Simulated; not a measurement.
**Zn2SiN: a closer look at a trial structure**

This session takes a relaxed cell of Zn2SiN and sets out to compute bands, density of states and charges.

Method: DFT PBE, scalar-relativistic, plane waves, PAW.

2 further runs of the same task are left out: 1 that didn't finish, 1 set aside as unsound or not needed. Runs told in other sessions of the task aren't counted.

### Step 1. The system as given

It takes space group P6/mmm (No. 191, hexagonal). The conventional cell has a = 2.928 Å, b = 2.928 Å, c = 8.499 Å, α = 90.00°, β = 90.00°, γ = 120.00°. Zn (site symmetry 6mm) has 1 N at 1.85 Å and 1 Si at 2.40 Å in its first shell of neighbours. Si (site symmetry 6/mmm) is surrounded by 2 Zn at 2.40 Å. N (site symmetry 6/mmm) has 2 Zn at 1.85 Å in its first shell of neighbours.

Coordinates:

```
CELL_PARAMETERS angstrom
2.92771 0.00000 0.00000
-1.46386 2.53547 0.00000
0.00000 0.00000 8.49903
ATOMIC_POSITIONS crystal
Zn 0.00000 0.00000 0.28276
Zn 0.00000 0.00000 0.71724
Si 0.00000 0.00000 0.00000
N 0.00000 0.00000 0.50000
```

The cell was relaxed beforehand at this level, from a generated guess; it needn't be the stable form of this composition. At a tolerance of 0.05 Å it has space group P6/mmm (No. 191); it has 15.77 Å³/atom, an uncorrected energy of +0.95 eV/atom over the elements.

### Step 2. Bands, states and charges

The input, input.yaml:

```yaml
crystal:
  lattice:
    - [2.9277108621, 0.0, 0.0]
    - [-1.4638554311, 2.5354719815, 0.0]
    - [0.0, 0.0, 8.4990281903]
  atoms:
    - { symbol: Zn, position: [0.0, 0.0, 0.2827616471] }
    - { symbol: Zn, position: [0.0, 0.0, 0.7172383529] }
    - { symbol: Si, position: [0.0, 0.0, 0.0] }
    - { symbol: "N", position: [0.0, 0.0, 0.5], spin: 1.0 }
basis:
  ecutwfc: 420
kpoints:
  mp_grid: { grid: [18, 18, 6] }
  band_path:
    path:
      - [[0.0, 0.0, 0.0], [0.5, 0.0, 0.0], [0.33333333, 0.33333333, 0.0], [0.0, 0.0, 0.0], [0.0, 0.0, 0.5], [0.5, 0.0, 0.5], [0.33333333, 0.33333333, 0.5], [0.0, 0.0, 0.5]]
      - [[0.5, 0.0, 0.5], [0.5, 0.0, 0.0]]
      - [[0.33333333, 0.33333333, 0.5], [0.33333333, 0.33333333, 0.0]]
    npoints: 14
hamiltonian:
  xc: pbe
scf:
  occupations: { method: gaussian, width: 0.1 }
  n_extra_bands: 10
output:
  forces: true
  stress: true
  eigenvalues: true
  populations: true
  dos: { projected: true, de: 0.02, nscf_kmesh: { grid: [22, 22, 8] } }
  bader: true
  write_density: true
  write_potential: true
  elf: true
  volumetric_format: npy
magnetization:
  spin_polarized: true
checkpoint:
  read: start.run
  write: ck
  compress: false
  write_wavefunctions: false
  write_every: 100000
```

The run is started by

```bash
$ dft run input.yaml --threads 1 --pin off --max-ram 2560MiB --backend cpu --events-out ev --progress --plain --runs-dir out
```

Standard output:

```text
Warning: RAYON_NUM_THREADS=1 ignored (pool sized by the plan → 1); use --threads N
scf.n_extra_bands = 10 over 17 filled bands (N_el = 33.0): the run solves 27 bands
Engine: dft, x86_64-unknown-linux-gnu
Pseudopotentials: kind: paw
Pseudopotential: Zn, paw, valence charge 12, recommended cutoff 420 eV (normal), Zn.paw
Pseudopotential: Si, paw, valence charge 4, recommended cutoff 420 eV (normal), Si.paw
Pseudopotential: N, paw, valence charge 5, recommended cutoff 420 eV (normal), N.paw
Functional definition: PBE
  parameter kappa = 0.804
  parameter beta = 0.06672455060314922
  exchange = pbe_x(kappa = kappa, mu = beta*pi^2/3)
  correlation = pbe_c(beta = beta)
Crystal: 4 atoms, lattice volume = 63.089 Å³
Basis set: ecut = 420 eV, 1229 PW (Γ), exchange–correlation on 40×40×120 points (8 copies of the dense FFT grid, shifted against one another)
Bands: 27, of which v1, the nominal top of the filled ones, is band 17 counted from 1 (16 counted from 0)
Symmetry: 24 space group operations
Space group: P6/mmm (ITA 191), of the structure as read, at distance tolerance 4.0e-5 Å
Magnetic group: BNS 191.233 (UNI 1463), of the structure as read, at distance tolerance 4.0e-5 Å
k-points: 148 of 1944
Non-local potential: Zn, projectors of the file, l = 0: 2, l = 1: 2, l = 2: 3, l = 3: 1
Non-local potential: Si, projectors of the file, l = 0: 2, l = 1: 2, l = 2: 2
Non-local potential: N, projectors of the file, l = 0: 2, l = 1: 2, l = 2: 1
PAW form: soft (Blöchl's): semilocal exchange-correlation on the pseudo side does not see the compensation charge
PAW one-centre angular grid: Zn, 590 points (default); XC on 64 Gauss nodes
PAW one-centre angular grid: Si, 110 points (default); XC on 64 Gauss nodes
PAW one-centre angular grid: N, 110 points (default); XC on 64 Gauss nodes
Initial density: read from a saved state, or passed on in memory by an earlier SCF of this step, an earlier step, the calling program or the single point that the run made first
Starting moments: Σ|m| = 1 μB on 1 of 4 sites; this step starts from the density that it was given
Initial wavefunctions: pseudopotential atomic-orbital guess
Functional: x = pbe(κ = 0.804, μ = 0.2195149727645171), c = pbe(β = 0.06672455060314922)
iter 1 solved again at ethr=2.44e-7 eV; its pass at ethr=3.10e-3 eV (dr2=8.04e-5 eV) is discarded
SCF iter   1: F=—  HF=-7654.099764 eV  |F-HF|=—  |Δ(HF+E_count)|=         —  Δρ=2.42e-7 (↑2.02e-7 ↓2.42e-7)  dr2=1.19e-10  dr2_m=7.18e-12  M=1.201 μB ∫|m|=1.355 μB  β_m=0.30  ethr=2.44e-7  ⟨swp⟩=3.0  Hψ=58309  notcnv=0
eigensolver tolerance schedule: the retry pair's looser diagonalisation over-reported the residual by 674123.00 of it (diagonalisation noise at an unbounded share of the residual, at the tolerance the schedule requests for it); recorded, not acted on — ethr = c·dr2/N_el stays at c = 1.0e-1
preconditioner: auto → none  [metal: Δε(μ)=0.012 eV  Ē_g=13.267 eV  σ=0.100 eV  W_gap=0.07  n_scr=6 (ndim 8)  ℏωp=26.9 eV  f_vac=0.000  D(μ)=1.08/eV (n_scr^D=4)]
SCF iter   2: F=-7654.099764 eV  HF=-7654.099764 eV  |F-HF|=2.59e-10  |Δ(HF+E_count)|=   1.92e-8  Δρ=2.05e-7 (↑1.63e-7 ↓2.05e-7)  dr2=2.65e-10  dr2_m=1.73e-12  M=1.201 μB ∫|m|=1.355 μB  ethr=1.00e-12  ⟨swp⟩=10.3  Hψ=47926  notcnv=0
SCF 1 converged in 2 iterations: F = -7654.099764 eV  dr2 = 2.65e-10
NSCF: frozen V_eff on 129 k-points
NSCF: frozen V_eff on 260 k-points
SCF converged after 2 iterations
Magnetization: 1.2013 μB (17.1007 up, 15.8993 down)
Absolute magnetization: 1.3591 μB (∫|ρ↑−ρ↓|, with the PAW one-centre terms)
Spin contamination: 0.0559 ħ² per cell (⟨S²⟩ above its minimum at these occupations)
Per-site moments (μB) at R_I (Å): [(0.018156913158692587, 0.7616048901909689), (0.018156913158692698, 0.7616048901909693), (-0.00963671383704878, 0.9913196740584059), (0.9045556233811158, 0.7616048901909689)]
Free energy (F): -7654.099764 eV
Harris-Foulkes:  -7654.099764 eV  (|F-HF|=2.59e-10)
Internal energy: -7654.094387 eV  (E = F + TS)
E sigma→0 (E₀):  -7654.097075 eV
Entropy (-TS):   -0.005377 eV (-1.344 meV/atom)
Fermi energy:    7.653421 eV
--- Per-component energies (eV) ---
  E_band       = 38.729698
  E_kinetic    = 424.244828
  E_local      = -4186.309227  (includes V_loc(G=0)·N_el)
  E_nonlocal   = 1292.311702
  E_hartree    = 1766.244407
  E_xc         = -387.752056
  E_vxc        = -224.203490  (∫ρ·V_xc dr)
  E_paw        = -4286.181188  (= ΣΔE_a)
  E_vpaw       = -799.802735  (= ΣTr[D̂ρ^β])
  E_aug_tail   = -0.000683  (compensation charges beyond the density's cutoff)
  E_ewald      = -2276.652172
  E_smearing   = -0.005377  (= −TS)
  E_closure    = 0.000000  (closes the sum)
  Σ components = -7654.099764   (vs F -7654.099764, Δ=0.00e0)
--- Forces (eV/Å), atoms counted from 1 ---
  atom   1  Zn    -0.00000000     0.00000000     0.00020830
  atom   2  Zn     0.00000000     0.00000000    -0.00020830
  atom   3  Si    -0.00000000     0.00000000     0.00000000
  atom   4  N      0.00000000     0.00000000     0.00000000
  max |Σ_I F_I| component: 5.42e-20 eV/Å
--- Stress (GPa, compression-positive) ---
        0.041645      -0.000000       0.000000
       -0.000000       0.041645       0.000000
        0.000000      -0.000000      -0.004890
  P = ⅓ Tr σ = 0.0261 GPa (0.261 kbar)
--- Band table (eV; the first three rows and the last of 296) ---
  k-point 0 ↑: bands = ["-7.6587", "-3.1710", "-0.7766", "-0.0510", "-0.0142", "0.3210", "0.3210", "0.3239", "0.3239", "0.5171", "0.5171", "0.6213", "0.6213", "3.4561", "4.7243", "7.4000", "7.4000", "11.8184", "13.6775", "15.6752", "15.6752", "19.3528", "19.3679", "19.3679", "20.1410", "21.1662", "21.1662"]
  k-point 1 ↑: bands = ["-7.6572", "-3.2122", "-0.6544", "-0.0690", "0.0617", "0.3210", "0.3210", "0.3238", "0.3238", "0.5175", "0.5175", "0.6209", "0.6209", "2.7880", "5.4719", "7.4003", "7.4003", "11.0768", "14.3616", "15.6700", "15.6700", "18.8334", "19.3681", "19.3681", "20.4552", "21.2521", "21.2521"]
  k-point 2 ↑: bands = ["-7.6546", "-3.2875", "-0.4449", "-0.0816", "0.3212", "0.3212", "0.3237", "0.3237", "0.3477", "0.5184", "0.5184", "0.6200", "0.6200", "1.8373", "6.6268", "7.4008", "7.4008", "9.8644", "15.4100", "15.6595", "15.6595", "18.0114", "19.3684", "19.3684", "20.7141", "21.4593", "21.4593"]
  k-point 147 ↓: bands = ["-4.7282", "-0.4596", "0.2507", "0.2507", "0.3443", "0.3443", "0.3855", "0.3855", "0.4182", "0.4182", "1.0743", "3.0291", "5.1075", "5.3378", "5.3378", "6.1984", "6.1984", "6.7541", "10.5374", "10.5374", "10.7248", "10.7248", "13.2110", "15.4290", "16.8636", "16.8636", "21.2541"]
--- Löwdin populations: 4 sites ---
  site symbol       q [e]    m [muB]
     0     Zn     10.9616     0.0097
     1     Zn     10.9616     0.0097
     2     Si      4.5396    -0.0293
     3      N      6.0365     1.2618
  spilling = 0.015173 (of n_electrons = 33.000000)
--- Bader charges: 4 sites ---
  site symbol  charge [e]  shift [e]    m [muB]
     0     Zn      0.4284     0.0047    -0.0014
     1     Zn      0.4284     0.0047    -0.0014
     2     Si     -0.0607     0.0046    -0.0138
     3      N     -0.7962     0.0139     1.2180
  estimated error of the sums over rays = 1.5e-4 e
```

It took 3 min on 1 thread of Intel Xeon at 2.50GHz (Skylake/Cascade Lake), shared host; peak memory 0.63 GiB.

start.run is the saved state of the run that this one goes on from.

Site by site:

```
atom  moment in the atom's sphere (μB)  Löwdin electrons  Bader charge (e)  Bader volume (Å³)
 Zn1                              0.02             10.96             +0.43               15.2
 Zn2                              0.02             10.96             +0.43               15.2
 Si3                             -0.01              4.54             -0.06               18.8
  N4                              0.90              6.04             -0.80               13.8
```

The Löwdin counts miss 0.50 of the 33 electrons, which the atomic orbitals do not span, so they are no charges.

From bands.tsv, the levels nearest the Fermi level at the path's corners, in eV from the Fermi level:

```
point  band 15 dn  band 16 up  band 16 dn  band 17 up  band 18 up  band 17 dn  band 18 dn  band 19 up
    Γ       -2.75       -0.25        2.10       -0.25        4.17        2.10        4.43        6.02
    M       -2.33       -1.42       -1.30       -0.95       -0.71       -0.77        1.23        2.25
    K       -2.52       -1.97       -1.02       -1.97       -0.65       -1.02       -0.59        1.62
    Γ       -2.75       -0.25        2.10       -0.25        4.17        2.10        4.43        6.02
    A        0.03       -0.25        1.61       -0.25        1.43        2.10        2.10        8.00
    L       -2.94       -1.84       -1.83       -0.94        0.61        0.76        1.17        0.83
    H       -2.32       -2.32       -1.46       -2.32       -0.89       -1.46       -0.90        2.51
    A        0.03       -0.25        1.61       -0.25        1.43        2.10        2.10        8.00
    L       -2.94       -1.84       -1.83       -0.94        0.61        0.76        1.17        0.83
    M       -2.33       -1.42       -1.30       -0.95       -0.71       -0.77        1.23        2.25
    H       -2.32       -2.32       -1.46       -2.32       -0.89       -1.46       -0.90        2.51
    K       -2.52       -1.97       -1.02       -1.97       -0.65       -1.02       -0.59        1.62
```

Counts of states by energy window (eV from the Fermi level), total and by projection:

| from | to | total | Zn 4s | Zn 3d | Si 3p | N 2p |
| --- | --- | --- | --- | --- | --- | --- |
| -8 | -7 | 16.20 | 0.22 | 15.31 | 0.18 | 0.26 |
| -7 | -6 | 3.33 | 0.19 | 2.65 | 0.16 | 0.07 |
| -6 | -5 | 1.01 | 0.23 | 0.19 | 0.19 | 0.10 |
| -5 | -4 | 0.99 | 0.25 | 0.09 | 0.23 | 0.28 |
| -4 | -3 | 1.79 | 0.26 | 0.16 | 0.40 | 0.78 |
| -3 | -2 | 1.65 | 0.16 | 0.10 | 0.50 | 0.70 |
| -2 | -1 | 2.03 | 0.20 | 0.07 | 0.67 | 0.88 |
| -1 | 0 | 1.64 | 0.17 | 0.04 | 0.36 | 0.87 |
| 0 | 1 | 1.66 | 0.23 | 0.03 | 0.29 | 0.54 |
| 1 | 2 | 1.83 | 0.14 | 0.03 | 0.30 | 0.70 |
| 2 | 3 | 1.42 | 0.18 | 0.02 | 0.43 | 0.15 |
| 3 | 4 | 1.32 | 0.26 | 0.02 | 0.44 | 0.10 |
| 4 | 5 | 1.21 | 0.16 | 0.01 | 0.45 | 0.05 |
| 5 | 6 | 1.29 | 0.20 | 0.01 | 0.31 | 0.03 |

A further 4 or so states lie below the table's range.

Density in a lattice plane of the grid's cell (edges 2.93 and 8.50 Å, at 0.000 of the third edge), which holds Zn and Si and N.

Ten even steps from '0' (0.05 e/Å³) to '9' (34.81 e/Å³):
```
00000000
00000000
00000000
00000000
61000001
92000002
00000000
00000000
00000000
10000000
00000000
00000000
00000000
92000002
61000001
00000000
00000000
00000000
00000000
00000000
```
Columns run along the first of these edges and rows up along the second, over one cell in 8 and 20 even steps from the bottom left corner. Atoms in the plane (fractional): Zn at (0.00, 0.28), Zn at (0.00, 0.72), Si at (0.00, 0.00), N at (0.00, 0.50).

ELF in the same plane.

Ten even steps from ' ' (0.00) to '@' (0.88):
```
++**##**==**##**
@@@@##==::==##@@
****++--..--++**
..::::::..::::::
    ::::::::::  
    ..::..::..  
  ..::......::..
**++==::  ::==++
##@@%%--  --%%@@
  ##@@==  ==@@##
##@@%%--  --%%@@
**++==::  ::==++
  ..::......::..
    ..::..::..  
    ::::::::::  
..::::::..::::::
****++--..--++**
@@@@##==::==##@@
++**##**==**##**
##==####**####==
```
Columns run along the first of these edges and rows up along the second, over one cell in 8 and 20 even steps from the bottom left corner. Atoms in the plane (fractional): Zn at (0.00, 0.28), Zn at (0.00, 0.72), Si at (0.00, 0.00), N at (0.00, 0.50).

Both are smooth fields of the valence electrons: close to the nuclei they are not physical.

Spin density (up less down) in a lattice plane of the grid's cell (edges 2.93 and 8.50 Å, at 0.000 of the third edge), which holds Zn and Si and N.

Ten even steps from ' ' (-0.01 e/Å³) to '@' (1.05 e/Å³):
```
                
                
                
                
                
                
                
                
..--..      ..--
**@@::      ::@@
..--..      ..--
                
                
                
                
                
                
                
                
                
```
Columns run along the first of these edges and rows up along the second, over one cell in 8 and 20 even steps from the bottom left corner. Atoms in the plane (fractional): Zn at (0.00, 0.28), Zn at (0.00, 0.72), Si at (0.00, 0.00), N at (0.00, 0.50).

The highest ELF values outside the cores: 0.89 on the Si–Zn line, 1.0 Å from Si; 0.84 in the shell around N, 0.6 Å from N; 0.71 in the shell around Si, 1.0 Å from Si.

### Step 3. Outcome

| quantity | value |
| --- | --- |
| gap | none (metal) |
| states at the Fermi level | 1.16 per eV per cell |
| Bader charges | Zn +0.43, Si -0.06, N -0.80 e |

What this shows: There is no gap at this level. Of the projected weight within 0.25 eV of the Fermi level, the largest part is N 2p (41 %) and Si 3p (32 %). The projections leave out shells that the potentials don't hold, such as empty d states. Bader charges reach 0.8 e, so charge transfer in this metal is moderate. Other magnetic orders were not searched.
